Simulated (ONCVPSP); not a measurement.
# An ONCV potential for tungsten, from input to tests

Task: generate the file, and judge it by its errors in other configurations, its logarithmic derivatives, its ghosts and its cutoff.

The numbers are computed with ONCVPSP 4.0.1.1 (patched build) (PBE, scalar-relativistic, spin-unpolarised reference atom).

### Step 1. The design

The settings as typed:

```
element                 : tungsten (W, Z = 74)
type                    : optimised norm-conserving Vanderbilt (ONCV)
frozen core             : [Kr] 4d10 4f14
valence charge          : 14
reference configuration : 5s2 5p6 5d4 6s1.5 (charge +0.5)
partial waves           : 5s+6s: rc 2.05 bohr, ncon 3, nbas 6, qcut 5.2 1/bohr, 2 projectors; 5p: rc 1.20 bohr, ncon 4, nbas 7, qcut 7.8 1/bohr, 1 projector; 5d: rc 2.65 bohr, ncon 4, nbas 9, qcut 5.4 1/bohr, 3 projectors, debl 0.4 Ha
local potential         : polynomial inside 1.10 bohr (lpopt 5, dvloc0 4 Ha)
core correction         : Teter function, fcfact 5.5, rcfact 1.15
```

### Step 2. Generating the potential

W.dat

```
# ATOM AND REFERENCE CONFIGURATION
# atsym  z   nc   nv     iexc    psfile
  W 74.00   10    4        4      upf
#
#   n    l    f
    1    0    2.00
    2    0    2.00
    2    1    6.00
    3    0    2.00
    3    1    6.00
    3    2   10.00
    4    0    2.00
    4    1    6.00
    4    2   10.00
    4    3   14.00
    5    0    2.00
    5    1    6.00
    5    2    4.00
    6    0    1.50
#
# PSEUDOPOTENTIAL AND OPTIMIZATION
# lmax
    2
#
#   l,   rc,      ep,       ncon, nbas, qcut
    0    2.05    0.00    3    6    5.20
    1    1.20    0.00    4    7    7.80
    2    2.65    0.00    4    9    5.40
#
# LOCAL POTENTIAL
# lloc, lpopt,  rc(5),   dvloc0
    4    5    1.10    4.00
#
# VANDERBILT-KLEINMAN-BYLANDER PROJECTORs
# l, nproj, debl
    0    2    2.40
    1    1    1.40
    2    3    0.40
#
# MODEL CORE CHARGE
# icmod, fcfact, rcfact
    3    5.50    1.15
#
# LOG DERIVATIVE ANALYSIS
# epsh1, epsh2, depsh
   -5.00    5.00    0.04
#
# OUTPUT GRID
# rlmax, drl
    6.00    0.01
#
# TEST CONFIGURATIONS
# ncnf
    4
# nvcnf
#   n    l    f
    4
    5    0    2.00
    5    1    6.00
    5    2    4.00
    6    0    2.00
#
    4
    5    0    2.00
    5    1    6.00
    5    2    4.00
    6    0    1.00
#
    4
    5    0    2.00
    5    1    6.00
    5    2    4.00
    6    0    0.00
#
    5
    5    0    2.00
    5    1    6.00
    5    2    4.00
    6    0    1.00
    6    1    1.00
#
```

Run with:

```console
$ oncvpsp.x < W.dat > W.out
```

Output in W.out (without the consistency checks and plot data):

```text
ONCVPSP  (Optimized Norm-Conservinng Vanderbilt PSeudopotential)
scalar-relativistic version 4.0.1.1, modified

#   n    l    f        energy (Ha)
    1    0    2.00    -2.5541491E+03
    2    0    2.00    -4.4094424E+02
    2    1    6.00    -3.8560046E+02
    3    0    2.00    -1.0165411E+02
    3    1    6.00    -8.5267644E+01
    3    2   10.00    -6.6434184E+01
    4    0    2.00    -2.1075977E+01
    4    1    6.00    -1.5702018E+01
    4    2   10.00    -8.8939994E+00
    4    3   14.00    -1.3521661E+00
    5    0    2.00    -3.0379199E+00
    5    1    6.00    -1.7202348E+00
    5    2    4.00    -2.9311719E-01
    6    0    1.50    -3.2547335E-01

Reference configufation results
  iterations    29
  all-electron total energy (Ha)   -1.61423799D+04

Begin loop to  construct optimized pseudo wave functions
and semi-local pseudopoentials for all angular momenta

Calculating optimized projector #   1

 for l=   0

    Fraction of norm inside rc  0.988328
    Optimizing pswf for qcut=   5.20 a_B^-1,  ecut=  13.54 Ha
    Residual kinetic energy error=  4.07D-06 Ha

    Energy error per electron        Cutoff
         Ha          eV             Ha
         0.01000     0.27211        5.08
         0.00100     0.02721        6.65
         0.00010     0.00272        7.93
         0.00001     0.00027       11.15

Calculating optimized projector #   2

 for l=   0

    Fraction of norm inside rc  0.151218
    Optimizing pswf for qcut=   5.20 a_B^-1,  ecut=  13.54 Ha
    Residual kinetic energy error=  3.33D-05 Ha

    Energy error per electron        Cutoff
         Ha          eV             Ha
         0.01000     0.27211        4.14
         0.00100     0.02721        5.87
         0.00010     0.00272       11.79
         0.00001     0.00027       26.76

Calculating optimized projector #   1

 for l=   1

    Fraction of norm inside rc  0.497507
    Optimizing pswf for qcut=   7.80 a_B^-1,  ecut=  30.42 Ha
    Residual kinetic energy error=  1.40D-03 Ha

    Energy error per electron        Cutoff
         Ha          eV             Ha
         0.01000     0.27211       23.74
         0.00100     0.02721       32.01
         0.00010     0.00272       87.98
         0.00001     0.00027      104.64

   Wellstate for l =  2  n =  6
     eigenvalue =   0.1069
     asymptotic potential =   0.6069
     half-point radius =  8.2500

   Wellstate for l =  2  n =  7
     eigenvalue =   0.5069
     asymptotic potential =   1.0069
     half-point radius =  7.8270

Calculating optimized projector #   1

 for l=   2

    Fraction of norm inside rc  0.800964
    Optimizing pswf for qcut=   5.41 a_B^-1,  ecut=  14.61 Ha
    Residual kinetic energy error=  3.94D-06 Ha

    Energy error per electron        Cutoff
         Ha          eV             Ha
         0.01000     0.27211        8.50
         0.00100     0.02721       10.75
         0.00010     0.00272       12.60
         0.00001     0.00027       14.23

Calculating optimized projector #   2

 for l=   2

    Fraction of norm inside rc  0.095544
    Optimizing pswf for qcut=   5.41 a_B^-1,  ecut=  14.61 Ha
    Residual kinetic energy error=  1.88D-06 Ha

    Energy error per electron        Cutoff
         Ha          eV             Ha
         0.01000     0.27211        7.13
         0.00100     0.02721        9.89
         0.00010     0.00272       11.93
         0.00001     0.00027       13.60

Calculating optimized projector #   3

 for l=   2

    Fraction of norm inside rc  0.094360
    Optimizing pswf for qcut=   5.41 a_B^-1,  ecut=  14.61 Ha
    Residual kinetic energy error=  5.37D-06 Ha

    Energy error per electron        Cutoff
         Ha          eV             Ha
         0.01000     0.27211        7.82
         0.00100     0.02721       10.50
         0.00010     0.00272       12.62
         0.00001     0.00027       14.20

Construct Vanderbilt / Kleinmman-Bylander projectors

B matrix Hermiticity error, ll=   0
   1   2    3.7494E-04

  Orthonormal projector coefficients  8.7173E+00  1.4097E+00

B matrix Hermiticity error, ll=   2
   1   2    2.3914E-05
   1   3   -4.9333E-05
   2   3    1.1696E-05

  Orthonormal projector coefficients  3.4110E+00 -6.9262E-01 -6.1539E-01

Model core correction analysis
  based on d2Exc/dn_idn_j

d2excae - all-electron derivatives

   -2.859357D-02   -2.489608D-02   -1.086409D-02   -1.752737D-03
   -2.489608D-02   -2.503618D-02   -1.472375D-02   -2.870091D-03
   -1.086406D-02   -1.472371D-02   -1.880481D-02   -1.424707D-02
   -1.752539D-03   -2.869484D-03   -1.424471D-02   -2.728566D-02

d2excps - pseudofunction derivatives with no core correction

   -6.137983D-02   -3.196481D-02   -1.103654D-02   -4.926246D-03
   -3.196352D-02   -3.295499D-02   -1.645399D-02   -3.246209D-03
   -1.103612D-02   -1.645397D-02   -2.051980D-02   -1.453376D-02
   -4.930241D-03   -3.245611D-03   -1.453138D-02   -2.771084D-02

rms 2nd derivative error    8.899954E-03

rmatch, rhocmatch    0.9527    9.7086

Teter function model core charge with specified parameters

d2excps - pseudofunction derivatives with core correction

   -3.282569D-02   -2.469455D-02   -9.870537D-03   -2.343605D-03
   -2.469421D-02   -2.952019D-02   -1.604231D-02   -2.710795D-03
   -9.870406D-03   -1.604233D-02   -2.058615D-02   -1.444009D-02
   -2.343425D-03   -2.710149D-03   -1.443770D-02   -2.746555D-02

rms 2nd derivative error    1.724448E-03

Pseudoatom total energy  -68.203507

Diagnostic tests using Vanderbilt-Kleinman-Bylander pseudopotentials
  1 or more projectors used as specified by nproj input data

   l    rcore       rmatch      e in        delta e   norm test  slope test

   0   2.0609886   2.1235647  -3.0379199   0.0000050   1.0002270   1.0002055
   0   2.0609886   2.1235647  -0.3254734   0.0000093   1.0000500   0.9999668

   1   1.2029770   1.2395020  -1.7202348  -0.0000247   0.9999993   1.0000485

   2   2.6655618   2.7464940  -0.2931172  -0.0000009   1.0000660   1.0000697
   2   2.6655618   2.7464940   0.1068828  -0.0000003   1.0001406   1.0001406
   2   2.6655618   2.7464940   0.5068828   0.0000035   1.0001535   1.0001535

 Testing for bound ghosts
   n   l    E NL Schr. Eq   E Basis Diag.   E Cutoff

   1   0       -3.037915       -3.037833     30.62
   2   0       -0.325464       -0.314502     30.62

   2   1       -1.720259       -1.718481    106.14

   3   2       -0.293118       -0.292963     78.08

 Testing for highly-localized positive-energy ghosts
       l    <radius>/rc     E Basis Diag.   E Cutoff

Test configuration 0

   n   l     f        eae           eps        diff
   1   0  2.0000-2554.14912929
   2   0  2.0000 -440.94424339
   2   1  6.0000 -385.60045965
   3   0  2.0000 -101.65411103
   3   1  6.0000  -85.26764435
   3   2 10.0000  -66.43418411
   4   0  2.0000  -21.07597664
   4   1  6.0000  -15.70201826
   4   2 10.0000   -8.89399939
   4   3 14.0000   -1.35216610
   5   0  2.0000   -3.03791994   -3.03791496    4.97D-06
   5   1  6.0000   -1.72023476   -1.72025944   -2.47D-05
   5   2  4.0000   -0.29311719   -0.29311808   -8.89D-07
   6   0  1.5000   -0.32547335   -0.32546405    9.31D-06

    Total energies and differences
      AE_ref= -1.61423799D+04  AE_tst= -1.61423799D+04  dif=  0.00D+00
      PS_ref= -6.82035066D+01  PS_tst= -6.82035066D+01  dif=  5.68D-14
      PSP excitation error= -5.68D-14

Test configuration 1

   n   l     f        eae           eps        diff
   1   0  2.0000-2554.01648257
   2   0  2.0000 -440.81249975
   2   1  6.0000 -385.46869021
   3   0  2.0000 -101.52222840
   3   1  6.0000  -85.13576036
   3   2 10.0000  -66.30236720
   4   0  2.0000  -20.94403960
   4   1  6.0000  -15.57010256
   4   2 10.0000   -8.76214472
   4   3 14.0000   -1.22032709
   5   0  2.0000   -2.90589091   -2.90450797    1.38D-03
   5   1  6.0000   -1.58764932   -1.58737967    2.70D-04
   5   2  4.0000   -0.16464925   -0.16461792    3.13D-05
   6   0  2.0000   -0.20995059   -0.20995614   -5.55D-06

    Total energies and differences
      AE_ref= -1.61423799D+04  AE_tst= -1.61425134D+04  dif= -1.33D-01
      PS_ref= -6.82035066D+01  PS_tst= -6.83370535D+01  dif= -1.34D-01
      PSP excitation error=  4.91D-05

Test configuration 2

   n   l     f        eae           eps        diff
   1   0  2.0000-2554.29339267
   2   0  2.0000 -441.08744223
   2   1  6.0000 -385.74369191
   3   0  2.0000 -101.79738334
   3   1  6.0000  -85.41091876
   3   2 10.0000  -66.57739252
   4   0  2.0000  -21.21929772
   4   1  6.0000  -15.84531711
   4   2 10.0000   -9.03722917
   4   3 14.0000   -1.49534176
   5   0  2.0000   -3.18114191   -3.18293895   -1.80D-03
   5   1  6.0000   -1.86379527   -1.86425459   -4.59D-04
   5   2  4.0000   -0.43098130   -0.43103188   -5.06D-05
   6   0  1.0000   -0.44766545   -0.44767600   -1.06D-05

    Total energies and differences
      AE_ref= -1.61423799D+04  AE_tst= -1.61421869D+04  dif=  1.93D-01
      PS_ref= -6.82035066D+01  PS_tst= -6.80104757D+01  dif=  1.93D-01
      PSP excitation error= -6.67D-05

Test configuration 3

   n   l     f        eae           eps        diff
   1   0  2.0000-2554.61257383
   2   0  2.0000 -441.40399517
   2   1  6.0000 -386.06033646
   3   0  2.0000 -102.11383988
   3   1  6.0000  -85.72738216
   3   2 10.0000  -66.89373317
   4   0  2.0000  -21.53583630
   4   1  6.0000  -16.16181158
   4   2 10.0000   -9.35356450
   4   3 14.0000   -1.81143461
   5   0  2.0000   -3.49679521   -3.50373680   -6.94D-03
   5   1  6.0000   -2.17922323   -2.18112717   -1.90D-03
   5   2  4.0000   -0.73062511   -0.73087391   -2.49D-04

    Total energies and differences
      AE_ref= -1.61423799D+04  AE_tst= -1.61416107D+04  dif=  7.69D-01
      PS_ref= -6.82035066D+01  PS_tst= -6.74339656D+01  dif=  7.70D-01
      PSP excitation error= -3.53D-04

Test configuration 4

   n   l     f        eae           eps        diff
   1   0  2.0000-2554.07601569
   2   0  2.0000 -440.87106178
   2   1  6.0000 -385.52723831
   3   0  2.0000 -101.58104604
   3   1  6.0000  -85.19457360
   3   2 10.0000  -66.36110867
   4   0  2.0000  -21.00298274
   4   1  6.0000  -15.62901517
   4   2 10.0000   -8.82097713
   4   3 14.0000   -1.27912843
   5   0  2.0000   -2.96494721   -2.96518345   -2.36D-04
   5   1  6.0000   -1.64686148   -1.64609025    7.71D-04
   5   2  4.0000   -0.21676306   -0.21576146    1.00D-03
   6   0  1.0000   -0.24833294   -0.24776898    5.64D-04
   6   1  1.0000   -0.07776850   -0.07828746   -5.19D-04

    Total energies and differences
      AE_ref= -1.61423799D+04  AE_tst= -1.61423482D+04  dif=  3.17D-02
      PS_ref= -6.82035066D+01  PS_tst= -6.81727718D+01  dif=  3.07D-02
      PSP excitation error=  9.63D-04
```

Run time: 6.8 s. Hardware: 1 thread of Neoverse-N1, shared host.

Partial waves on a coarse radial grid (AE all-electron, PS pseudo):

| r (bohr) | 5p AE | 5p PS |
| --- | --- | --- |
| 0.132 | 0.3453 | 0.0134 |
| 0.265 | -0.2164 | 0.0671 |
| 0.398 | -0.5299 | 0.1809 |
| 0.530 | -0.1635 | 0.3551 |
| 0.663 | 0.3523 | 0.5747 |
| 0.795 | 0.7424 | 0.7975 |
| 0.928 | 0.9625 | 0.9674 |
| 1.060 | 1.0392 | 1.0390 |
| 1.193 | 1.0198 | 1.0198 |
| 1.325 | 0.9446 | 0.9446 |
| 1.458 | 0.8415 | 0.8415 |
| 1.590 | 0.7308 | 0.7308 |
| 1.723 | 0.6220 | 0.6220 |
| 1.855 | 0.5227 | 0.5227 |
| 1.988 | 0.4341 | 0.4341 |
| 2.120 | 0.3581 | 0.3581 |
| 2.252 | 0.2936 | 0.2936 |
| 2.385 | 0.2391 | 0.2391 |
| 2.518 | 0.1939 | 0.1939 |
| 2.650 | 0.1570 | 0.1570 |
| 2.782 | 0.1267 | 0.1267 |
| 2.915 | 0.1019 | 0.1019 |
| 3.048 | 0.0817 | 0.0817 |
| 3.180 | 0.0655 | 0.0655 |
| 3.312 | 0.0525 | 0.0524 |
| 3.445 | 0.0418 | 0.0418 |

Densities times 4π (e/bohr³); a dash where the program caps the true core:

| r (bohr) | pseudo valence | true core | model core |
| --- | --- | --- | --- |
| 0.132 | 7.582 | – | 51 |
| 0.398 | 7.524 | – | 34.99 |
| 0.663 | 9.165 | – | 16.03 |
| 0.928 | 9.822 | 11.52 | 4.54 |
| 1.193 | 6.683 | 2.107 | 0.6636 |
| 1.458 | 3.532 | 0.4833 | 0.02672 |
| 1.723 | 1.762 | 0.1261 | 0.0006196 |
| 1.988 | 0.9099 | 0.03572 | 0.0004452 |
| 2.252 | 0.5124 | 0.01076 | 1.43e-05 |
| 2.518 | 0.3139 | 0.003359 | 3.138e-05 |
| 2.782 | 0.2029 | 0.001095 | 6.734e-07 |
| 3.048 | 0.1334 | 0.0003644 | 4.094e-06 |
| 3.312 | 0.08858 | 0.000125 | 0 |

### Step 3. The configuration tests of the same run

Energies count from the reference configuration 5s2 5p6 5d4 6s1.5; the error is all-electron less pseudo.

| valence configuration | charge | ΔE all-electron (eV) | error AE − PS (meV) |
| --- | --- | --- | --- |
| 5s2 5p6 5d4 6s2 | 0 | -3.633 | +1.3 |
| 5s2 5p6 5d4 6s1 | +1 | 5.251 | -1.8 |
| 5s2 5p6 5d4 6s0 | +2 | 20.931 | -9.6 |
| 5s2 5p6 5d4 6s1 6p1 | 0 | 0.863 | +26 |

### Step 4. Does it scatter like the atom?

Taken from the files of the generation run. The phase is arctan(r·R′/R) of the radial function R, unwrapped, with energies in Ha. A pole is an energy at which the radial function vanishes at the test radius. The pseudo phase is shifted by a multiple of π to meet the all-electron one at the reference energy. Levels narrower than the energy grid can be missing from the poles. The last column is the largest difference on the grid between −0.5 and +0.5 Ha.

| channel | radius (bohr) | reference (Ha) | poles AE | poles PS | window around the reference with phases within 0.05 rad (Ha) | largest difference near zero (rad) |
| --- | --- | --- | --- | --- | --- | --- |
| s | 2.09 | -0.33 | -2.94, 2.94 | -2.94, 2.17, 3.70 | below 2.0 | 0.003 |
| p | 1.22 | -1.72 | 3.17 | 2.50 | below 3.2 | 0.008 |
| d | 2.70 | -0.29 | -0.03, 2.99 | -0.03, 2.98 | below 4.5 | 0.000 |

Phases (rad) along the scan:

| E (Ha) | p AE | p PS | d AE | d PS |
| --- | --- | --- | --- | --- |
| -4.96 | 0.846 | 0.827 | 1.434 | 1.434 |
| -4.48 | 0.695 | 0.673 | 1.426 | 1.426 |
| -4.00 | 0.473 | 0.450 | 1.415 | 1.415 |
| -3.52 | 0.159 | 0.137 | 1.403 | 1.403 |
| -3.04 | -0.225 | -0.238 | 1.386 | 1.386 |
| -2.56 | -0.585 | -0.591 | 1.364 | 1.364 |
| -2.08 | -0.857 | -0.858 | 1.332 | 1.332 |
| -1.60 | -1.045 | -1.045 | 1.279 | 1.279 |
| -1.12 | -1.174 | -1.175 | 1.166 | 1.166 |
| -0.64 | -1.267 | -1.270 | 0.628 | 0.628 |
| -0.16 | -1.337 | -1.342 | -1.434 | -1.434 |
| 0.32 | -1.390 | -1.398 | -1.795 | -1.795 |
| 0.80 | -1.433 | -1.445 | -2.312 | -2.312 |
| 1.28 | -1.469 | -1.485 | -3.991 | -3.991 |
| 1.76 | -1.500 | -1.520 | -4.466 | -4.466 |
| 2.24 | -1.526 | -1.553 | -4.605 | -4.606 |
| 2.72 | -1.550 | -1.586 | -4.680 | -4.680 |
| 3.20 | -1.572 | -1.620 | -4.737 | -4.738 |
| 3.68 | -1.593 | -1.657 | -4.795 | -4.799 |
| 4.16 | -1.613 | -1.703 | -4.884 | -4.898 |
| 4.64 | -1.632 | -1.766 | -5.121 | -5.235 |

### Step 5. Plane-wave cutoff and ghosts

From the same output: the cutoffs (Ha) at which the residual kinetic energy of the hardest occupied pseudo-wave falls to 1 and 0.1 mHa per electron are 32 Ha and 88 Ha.

The program's own ghost test: no bound ghost flagged; no localised positive-energy state flagged.

Cutoff (Ha) at which the first wave of each channel reaches a given error (Ha per electron):

| error | s | p | d |
| --- | --- | --- | --- |
| 1.0e-02 | 5.1 | 23.7 | 8.5 |
| 3.2e-03 | 6.0 | 27.6 | 9.8 |
| 1.0e-03 | 6.7 | 32.0 | 10.8 |
| 3.2e-04 | 7.3 | 58.1 | 11.7 |
| 1.0e-04 | 7.9 | 88.0 | 12.6 |
| 3.2e-05 | 9.2 | 97.5 | 13.4 |
| 1.0e-05 | 11.2 | 104.6 | 14.2 |

### Step 6. Outcome

| quantity | value |
| --- | --- |
| cutoffs for 1 and 0.1 mHa per electron, occupied waves | 32 Ha and 88 Ha |
| bound ghosts | none found |
| GHOST(+) flags | none at low energy |
| largest test error (AE − PS) | +26 meV, for 5s2 5p6 5d4 6s1 6p1 |
| largest phase difference near zero energy, channels read | 0.008 rad |
| rms error of d²Exc/dn², without and with the model core | 8.90 and 1.72 mHa |

What this shows: The worst unpolarised test, 5s2 5p6 5d4 6s1 6p1, is off by 26 meV on 0.9 eV; by total energies transferability rates as fair. The potential is of middling hardness: the looser tolerance needs 32 Ha. The tighter tolerance needs 88 Ha, and converged work needs a cutoff nearer that. At the looser tolerance the 5p wave is the slowest; 5d needs 11 Ha. No bound ghost shows below the valence levels. Near zero energy the phases of the channels with partial waves agree within 0.008 rad. 
